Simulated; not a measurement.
# SrSi: the cost of one run

Program: an electronic-structure code. Level of theory: DFT PBEsol, scalar-relativistic, plane waves, PAW. These are calculated values, not measurements.

## 1. The structure to begin with

The structure is orthorhombic, space group Cmcm (No. 63). The conventional cell has a = 4.747 Å, b = 11.253 Å, c = 4.002 Å, α = 90.00°, β = 90.00°, γ = 90.00°. Sr (site symmetry m2m) is surrounded by 7 Si at 3.22 to 3.33 Å. Si (site symmetry m2m) has 2 Si at 2.47 Å and 7 Sr at 3.22 to 3.33 Å as nearest neighbours.

As a file:

```xyz
4
Lattice="2.3737 -5.6265 0.0000 2.3737 5.6265 0.0000 0.0000 0.0000 4.0022" Properties=species:S:1:pos:R:3 pbc="T T T"
Sr    2.3737   -1.5724    3.0016
Sr    2.3737    1.5724    1.0005
Si    2.3737   -4.9059    3.0016
Si    2.3737    4.9059    1.0005
```

This cell was relaxed beforehand with the same method: volume 26.73 Å³/atom, gap on the mesh none (metal).

## 2. Cutting the slab

Planes are indexed in the bulk's conventional cell (Cmcm (No. 63)), a = 4.747 Å, b = 11.253 Å, c = 4.002 Å, α = 90.00°, β = 90.00°, γ = 90.00°.

A (010) slab of 8 planes, 8.8 Å thick as cut, with 17 Å of vacuum; its outer planes are Sr (top) and Sr (bottom).

The slab as cut. Its planes from the bottom up:

| plane | atoms per cell | height over the lowest (Å) |
| --- | --- | --- |
| 1 | Sr | 0.00 |
| 2 | Si | 0.85 |
| 3 | Si | 2.29 |
| 4 | Sr | 3.14 |
| 5 | Sr | 5.63 |
| 6 | Si | 6.48 |
| 7 | Si | 7.92 |
| 8 | Sr | 8.77 |

## 3. The clean surface, relaxed

input.yaml reads:

```yaml
crystal:
  lattice:
    - [4.0021598943, 0.0, 0.0]
    - [0.0, 4.7473242989, 0.0]
    - [0.0, 0.0, 25.7712926842]
  atoms:
    - { symbol: Sr, position: [0.25, 0.0, 0.3298243555] }
    - { symbol: Si, position: [0.75, 0.5, 0.3628793707] }
    - { symbol: Si, position: [0.25, 0.5, 0.4187974552] }
    - { symbol: Sr, position: [0.75, 0.0, 0.4518524705] }
    - { symbol: Sr, position: [0.25, 0.5, 0.5481475295] }
    - { symbol: Si, position: [0.75, 0.0, 0.5812025448] }
    - { symbol: Si, position: [0.25, 0.0, 0.6371206293] }
    - { symbol: Sr, position: [0.75, 0.5, 0.6701756445] }
basis:
  ecutwfc: 420
kpoints:
  mp_grid: { grid: [7, 6, 1] }
hamiltonian:
  xc: pbesol
scf:
  occupations: { method: gaussian, width: 0.1 }
output:
  forces: true
  eigenvalues: true
relax:
  adjacent_minimum: "off"
  f_tol: 0.03
  max_steps: 70
  constraints: [{ sites: [0, 1, 2, 3] }]
efield:
  axis: 3
  dipole_correction: true
  ramp_width: 0.04
```

Run with:

```
> dft run input.yaml --threads 1 --pin off --max-ram 3072MiB --backend cpu --events-out ev --progress --plain --runs-dir out
```

**Question.** How long does this run take on 1 thread of an x86-64 CPU, shared host, and how much memory does it need?

About 46 s, with a peak of 0.67 GiB.
